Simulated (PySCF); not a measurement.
# CNOPb (Pb(NCO)3+): the cost of one run

Computed with PySCF 2.14.0. Level: r2SCAN, Pb def2-SVP with ECP60, N def2-SVP, C def2-SVP, O def2-SVP; scalar-relativistic core potentials, no spin–orbit coupling.

### Step 1. Where the work starts

4 atoms, charge 3, spin multiplicity 1.

Bond lengths: Pb1–N2 1.971 Å, N2–C3 1.258 Å, C3–O4 1.151 Å. Angles: Pb1–N2–C3 180.0°, N2–C3–O4 180.0°.

As a file:

```csv
atom,x (Å),y (Å),z (Å)
Pb1,0.00000,0.00000,-0.55129
N2,0.00000,0.00000,1.41925
C3,0.00000,0.00000,2.67752
O4,0.00000,0.00000,3.82844
```

Formal oxidation states: Pb +4. An earlier session relaxed this geometry at r2SCAN, Pb def2-SVP with ECP60, N def2-SVP, C def2-SVP, O def2-SVP (singlet, point group C∞v).

Its energy there is -358.924397 Eh.

### Step 2. Multiplicity 3 at the relaxed geometry

Input file run.py (the lines that set the calculation):

```python
mol = gto.M(atom='''
Pb     0.00000     0.00000    -0.55129
N      0.00000     0.00000     1.41925
C      0.00000     0.00000     2.67752
O      0.00000     0.00000     3.82844''',
    basis={'Pb': 'def2-SVP', 'N': 'def2-SVP', 'C': 'def2-SVP', 'O': 'def2-SVP'},
    ecp={'Pb': 'def2-SVP'},
    charge=3, spin=2)
mf = dft.UKS(mol, xc='R2SCAN')
mf.grids.atom_grid = (50, 194)
mf = mf.density_fit()  # fitting sets: Pb def2-universal-JKFIT, N def2-universal-JKFIT, C def2-universal-JKFIT, O def2-universal-JKFIT
mf.conv_tol = 1e-08; mf.max_cycle = 55
mf.kernel(dm0)  # dm0: free metal ions and neutral atoms
```

The run is started by

```sh
$ OMP_NUM_THREADS=2 python run.py
```

**Question.** How long does this run take on 2 threads of Arm Neoverse V1, shared host?

About 3 s.
